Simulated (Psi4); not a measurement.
# SiClF2 (SMILES F[Si](F)Cl) at UB3LYP/def2-SV(P) (sweep point 1)

Aim: the vertical ionisation energy of SiClF2 at UB3LYP/def2-SV(P) (sweep point 1), from 2 runs. 

Program for the calculation: Psi4 1.11.

## (1) The molecule

SiClF2 has 4 atoms, charge 0, and is taken as a doublet. SMILES: `F[Si](F)Cl`. The shape is that of a PBE0-D4/def2-TZVP optimisation.

Bond lengths: F1–Si2 1.585 Å, Si2–F3 1.585 Å, Si2–Cl4 2.036 Å. Angles: F1–Si2–F3 107.0°, F1–Si2–Cl4 108.9°, F3–Si2–Cl4 108.9°.

## (2) The energy at UB3LYP/def2-SV(P) (sweep point 1)

job.py

```python
import psi4

psi4.set_memory('1600 MB')
psi4.set_num_threads(1)
psi4.core.set_output_file('psi4.out', False)

m = psi4.geometry("""
0 2
F      1.308200     0.129000     0.798000
Si     0.221200    -0.316500    -0.265700
F     -0.871800    -1.157400     0.514900
Cl    -0.657600     1.344900    -1.047300
symmetry c1
""")

psi4.set_options(dict(reference='uks', puream=True, scf_type='pk', dft_radial_points=99, dft_spherical_points=590, maxiter=150))

energy_value, wavefunction = psi4.energy("b3lyp/def2-SV(P)", return_wfn=True)
print(f'total energy {energy_value:.8f} hartree = {energy_value * 27.211386:.5f} eV')
for k, v in sorted(psi4.core.scalar_variables().items()):
    print(f'{k:45s} {v:18.10f}')
```

Launch:

```bash
python job.py
```

psi4.out:

```text
[...]
  Running in c1 symmetry.
[...]
  Nuclear repulsion =  217.599299908054007
[...]
  Multiplicity = 2
[...]
  Nalpha       = 25
  Nbeta        = 24
[...]
    Number of basis functions: 64
[...]
   @UKS iter   1:  -949.02949181710324   -2.04207e-01   8.26781e-03 ADIIS/DIIS
[...]
   @UKS iter   8:  -949.12326982014827   -3.05715e-08   6.22056e-07 DIIS
[...]
   @S^2 Observed:                7.512588481E-01
[...]
    Orbital Energies [Eh]
    ---------------------
    Alpha Occupied:
       1A   -101.522490     2A    -66.234906     3A    -24.707260
       4A    -24.707174     5A     -9.479031     6A     -7.246296
       7A     -7.239185     8A     -7.238702     9A     -5.395257
      10A     -3.757815    11A     -3.757239    12A     -3.756727
      13A     -1.208876    14A     -1.188665    15A     -0.854945
      16A     -0.583051    17A     -0.518745    18A     -0.493643
      19A     -0.488170    20A     -0.455726    21A     -0.441167
      22A     -0.435746    23A     -0.360634    24A     -0.353150
      25A     -0.258789
    Alpha Virtual:
[...]
  @UKS Final Energy:  -949.12326982014827
   => Energetics <=
    Nuclear Repulsion Energy =            217.5992999080540073
    One-Electron Energy =               -1748.0848111941998013
    Two-Electron Energy =                 637.9890617082763811
    DFT Exchange-Correlation Energy =     -56.6268202422788889
    Empirical Dispersion Energy =           0.0000000000000000
    VV10 Nonlocal Energy =                  0.0000000000000000
    Total Energy =                       -949.1232698201482663
[...]
 Multipole Moments:
 ------------------------------------------------------------------------------------
     Multipole            Electronic (a.u.)      Nuclear  (a.u.)        Total (a.u.)
 ------------------------------------------------------------------------------------
 L = 1.  Multiply by 2.5417464519 to convert [e a0] to [Debye]
 Dipole X            :          0.1693572           -0.0394346            0.1299225
 Dipole Y            :         -0.3834940            0.2454116           -0.1380824
 Dipole Z            :          0.4368503           -0.8120431           -0.3751928
 Magnitude           :                                                    0.4203763
[...]
```

On the terminal:

```text
total energy -949.12326982 hartree = -25826.95966 eV
CURRENT ENERGY                                   -949.1232698201
CURRENT REFERENCE ENERGY                         -949.1232698201
DD SOLVATION ENERGY                                 0.0000000000
DFT FUNCTIONAL TOTAL ENERGY                      -949.1232698201
DFT TOTAL ENERGY                                 -949.1232698201
DFT VV10 ENERGY                                     0.0000000000
DFT XC ENERGY                                     -56.6268202423
GRID ELECTRONS ALPHA                               24.9999978896
GRID ELECTRONS BETA                                23.9999979950
GRID ELECTRONS TOTAL                               48.9999958846
NUCLEAR REPULSION ENERGY                          217.5992999081
ONE-ELECTRON ENERGY                             -1748.0848111942
PCM POLARIZATION ENERGY                             0.0000000000
PE ENERGY                                           0.0000000000
SCF ITERATION ENERGY                             -949.1232698201
SCF ITERATIONS                                      8.0000000000
SCF TOTAL ENERGY                                 -949.1232698201
TWO-ELECTRON ENERGY                               637.9890617083
XC GRID RADIAL POINTS                              99.0000000000
XC GRID SPHERICAL POINTS                          590.0000000000
XC GRID TOTAL POINTS                           221861.0000000000
```

It took 7.5 s on 1 thread of Intel Xeon Platinum 8375C at 2.90GHz (Ice Lake), shared host; peak memory 0.55 GiB.

## (3) The singlet cation at the same level

clf2si.py

```python
import psi4

psi4.set_memory(1600000000)
psi4.set_num_threads(1)
psi4.set_output_file('clf2si.out', False)

geom = psi4.geometry("""
1 1
F      1.308200     0.129000     0.798000
Si     0.221200    -0.316500    -0.265700
F     -0.871800    -1.157400     0.514900
Cl    -0.657600     1.344900    -1.047300
symmetry c1
""")

options = {'basis': 'def2-SV(P)', 'puream': True, 'scf_type': 'pk', 'dft_radial_points': 99, 'dft_spherical_points': 590}
psi4.set_options(options)

energy_value = psi4.energy('b3lyp', molecule=geom)
print(f'b3lyp energy: {energy_value:.10f} Eh')
```

Launch:

```bash
python clf2si.py
```

clf2si.out:

```text
[...]
  Running in c1 symmetry.
[...]
  Nuclear repulsion =  217.599299908054007
[...]
  Multiplicity = 1
[...]
  Nalpha       = 24
  Nbeta        = 24
[...]
    Number of basis functions: 64
[...]
   @RKS iter   1:  -948.64105674129587    1.84228e-01   8.17932e-03 ADIIS/DIIS
[...]
   @RKS iter   8:  -948.75903250862495   -8.64475e-09   7.14178e-07 DIIS
[...]
    Orbital Energies [Eh]
    ---------------------
    Doubly Occupied:
       1A   -101.804673     2A    -66.572075     3A    -24.978742
       4A    -24.978660     5A     -9.757917     6A     -7.527053
       7A     -7.517329     8A     -7.516055     9A     -5.724290
      10A     -4.089748    11A     -4.085667    12A     -4.084831
      13A     -1.469640    14A     -1.448620    15A     -1.115115
      16A     -0.839359    17A     -0.772124    18A     -0.749425
      19A     -0.741248    20A     -0.708645    21A     -0.695232
      22A     -0.689961    23A     -0.609714    24A     -0.602094
[...]
  @RKS Final Energy:  -948.75903250862495
   => Energetics <=
    Nuclear Repulsion Energy =            217.5992999080540073
    One-Electron Energy =               -1734.4214879420537727
    Two-Electron Energy =                 624.3577675260889919
    DFT Exchange-Correlation Energy =     -56.2946120007141602
    Empirical Dispersion Energy =           0.0000000000000000
    VV10 Nonlocal Energy =                  0.0000000000000000
    Total Energy =                       -948.7590325086249550
[...]
 Multipole Moments:
 ------------------------------------------------------------------------------------
     Multipole            Electronic (a.u.)      Nuclear  (a.u.)        Total (a.u.)
 ------------------------------------------------------------------------------------
 L = 1.  Multiply by 2.5417464519 to convert [e a0] to [Debye]
 Dipole X            :          0.5556892           -0.0394346            0.5162546
 Dipole Y            :         -0.8838255            0.2454116           -0.6384139
 Dipole Z            :         -0.2649036           -0.8120431           -1.0769467
 Magnitude           :                                                    1.3542176
[...]
```

On the terminal:

```text
b3lyp energy: -948.7590325086 Eh
```

It took 5.1 s on 1 thread of Intel Xeon Platinum 8375C at 2.90GHz (Ice Lake), shared host; peak memory 0.55 GiB.

## (4) Summary of results

At UB3LYP/def2-SV(P) (sweep point 1):

| quantity | value |
| --- | --- |
| doublet SiClF2: total energy | -949.12327 Eh |
| doublet SiClF2: dipole moment | 1.07 D |
| doublet SiClF2: HOMO energy (highest over α and β) | -7.04 eV |
| doublet SiClF2: LUMO energy (lowest over α and β) | -3.69 eV |
| doublet SiClF2: ⟨S²⟩ | 0.751 |
| singlet cation: total energy | -948.75903 Eh |
| singlet cation: HOMO energy | -16.38 eV |
| singlet cation: LUMO energy | -12.60 eV |
| singlet cation: HOMO–LUMO gap | 3.78 eV |
| vertical ionisation energy (to the singlet cation) | 9.911 eV |

In words: The vertical ionisation energy comes to 9.91 eV (229 kcal/mol). Only the singlet of the ionised species was computed; a triplet could lie lower.
